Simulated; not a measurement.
**CaTi2: one candidate structure**

Where does CaTi2 go from the start given, TbCd2 type (P6/mmm, No. 191)?

Method: DFT PBE, scalar-relativistic, plane waves, PAW.

## 1. The system as given

Symmetry: P6/mmm, No. 191, hexagonal system. The conventional cell has a = 4.432 Å, b = 4.432 Å, c = 3.117 Å, α = 90.00°, β = 90.00°, γ = 120.00°. Ca (site symmetry 6/mmm) is surrounded by 12 Ti at 3.00 Å and 2 Ca at 3.12 Å. Ti (site symmetry -6m2) is surrounded by 3 Ti at 2.56 Å.

Coordinates:

```
CELL_PARAMETERS angstrom
4.43169 0.00000 0.00000
-2.21585 3.83796 0.00000
0.00000 0.00000 3.11710
ATOMIC_POSITIONS crystal
Ca 0.00000 0.00000 0.00000
Ti 0.33333 0.66667 0.50000
Ti 0.66667 0.33333 0.50000
```

## 2. A first look at the start

Input file input.yaml:

```yaml
crystal:
  lattice:
    - [4.4316948044, 0.0, 0.0]
    - [-2.2158474022, 3.8379602824, 0.0]
    - [0.0, 0.0, 3.1170954723]
  atoms:
    - { symbol: Ca, position: [0.0, 0.0, 0.0] }
    - { symbol: Ti, position: [0.3333333333, 0.6666666667, 0.5] }
    - { symbol: Ti, position: [0.6666666667, 0.3333333333, 0.5] }
basis:
  ecutwfc: 420
kpoints:
  mp_grid: { grid: [6, 6, 6] }
hamiltonian:
  xc: pbe
scf:
  occupations: { method: gaussian, width: 0.1 }
  lower_state_search: "off"
output:
  forces: true
  stress: true
  eigenvalues: true
```

On the command line:

```sh
$ dft run input.yaml --threads 1 --pin off --max-ram 2560MiB --backend cpu --events-out ev --progress --plain --runs-dir out
```

The log of the run, cut to the lines that bear on the results:

```text
Warning: RAYON_NUM_THREADS=1 ignored (pool sized by the plan → 1); use --threads N
[...]
Pseudopotentials: kind: paw
Pseudopotential: Ca, paw, valence charge 10, recommended cutoff 420 eV (normal), Ca.paw
Pseudopotential: Ti, paw, valence charge 12, recommended cutoff 420 eV (normal), Ti.paw
Functional definition: PBE
[...]
Crystal: 3 atoms, lattice volume = 53.018 Å³
Basis set: ecut = 420 eV, 1037 PW (Γ), exchange–correlation on 60×60×48 points (8 copies of the dense FFT grid, shifted against one another)
Bands: 21, of which v1, the nominal top of the filled ones, is band 17 counted from 1 (16 counted from 0)
Symmetry: 24 space group operations
Space group: P6/mmm (ITA 191), of the structure as read, at distance tolerance 3.8e-5 Å
[...]
SCF iter   7: F=-6813.570011 eV  HF=-6813.570011 eV  |F-HF|=8.42e-9  |Δ(HF+E_count)|=   3.71e-8  Δρ=3.42e-6  dr2=1.05e-8  ethr=2.94e-10  ⟨swp⟩=4.3  Hψ=1939  notcnv=0
[...]
SCF converged after 7 iterations
Free energy (F): -6813.570011 eV
[...]
E sigma→0 (E₀):  -6813.556938 eV
Entropy (-TS):   -0.026145 eV (-8.715 meV/atom)
Fermi energy:    12.880232 eV
[...]
--- Forces (eV/Å), atoms counted from 1 ---
  atom   1  Ca     0.00000000    -0.00000000     0.00000000
  atom   2  Ti     0.00000000     0.00000000     0.00000000
  atom   3  Ti     0.00000000    -0.00000000     0.00000000
[...]
--- Stress (GPa, compression-positive) ---
       24.214975       0.000000       0.000000
        0.000000      24.214975       0.000000
        0.000000       0.000000      11.934400
  P = ⅓ Tr σ = 20.1215 GPa (201.215 kbar)
--- Band table (eV; the first three rows and the last of 28) ---
[... band rows left out ...]
[...]
```

Run time: 7.8 s. Hardware: 1 thread of AMD EPYC (Zen 3), shared host; peak memory 0.34 GiB.

From the probe: pressure 20.1 GPa, largest force 0.00 eV/Å, gap on this mesh none (metal). With stress or forces this large, a rough relaxation on a coarse mesh goes ahead of the careful one.

(Part 1 of 3 ends here.)
